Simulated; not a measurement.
# SbC3: the cost of one run

Computed with an electronic-structure code (DFT PBE, scalar-relativistic, plane waves, PAW, unless a step's input says otherwise).

### 1 The system as given

It takes space group Pm-3m (No. 221, cubic). Conventional cell: a = 4.428 Å, b = 4.428 Å, c = 4.428 Å, α = 90.00°, β = 90.00°, γ = 90.00°. Ge (site symmetry 4/mmm) is surrounded by 8 Ge at 3.13 Å and 4 Sb at 3.13 Å. Sb (site symmetry m-3m) is surrounded by 12 Ge at 3.13 Å.

Structure file:

```
Ge Sb
1.0
     4.42821    0.00000    0.00000
     0.00000    4.42821    0.00000
     0.00000    0.00000    4.42821
Ge Sb
3 1
Direct
  0.00000 0.50000 0.50000
  0.50000 0.00000 0.50000
  0.50000 0.50000 0.00000
  0.00000 0.00000 0.00000
```

The structure comes from the Materials Project (structure only).

### 2 One element swapped, cell strained: Ge → C, first probe

What differs from the listed cell: C takes all sites of Ge, and lengths are scaled by 0.841 as a first guess of the size; strain xx, yy, zz, yz, xz, xy = +2.1, +2.1, +2.1, +0.0, +0.0, +0.0 %.

Input file input.yaml:

```yaml
crystal:
  lattice:
    - [3.8020796396, 0.0, 0.0]
    - [0.0, 3.8020796396, 0.0]
    - [0.0, 0.0, 3.8020796396]
  atoms:
    - { symbol: C, position: [0.0, 0.5, 0.5] }
    - { symbol: C, position: [0.5, 0.0, 0.5] }
    - { symbol: C, position: [0.5, 0.5, 0.0] }
    - { symbol: Sb, position: [0.0, 0.0, 0.0] }
basis:
  ecutwfc: 420
kpoints:
  mp_grid: { grid: [6, 6, 6] }
hamiltonian:
  xc: pbe
scf:
  occupations: { method: gaussian, width: 0.1 }
output:
  forces: true
  stress: true
  eigenvalues: true
```

Launch:

```console
> dft run input.yaml --threads 1 --pin off --max-ram 1331MiB --backend cpu --events-out ev --progress --plain --runs-dir out
```

What time and memory should one allow on 1 thread of an x86-64 CPU, shared host?

About 2.8 s, with a peak of 0.33 GiB.
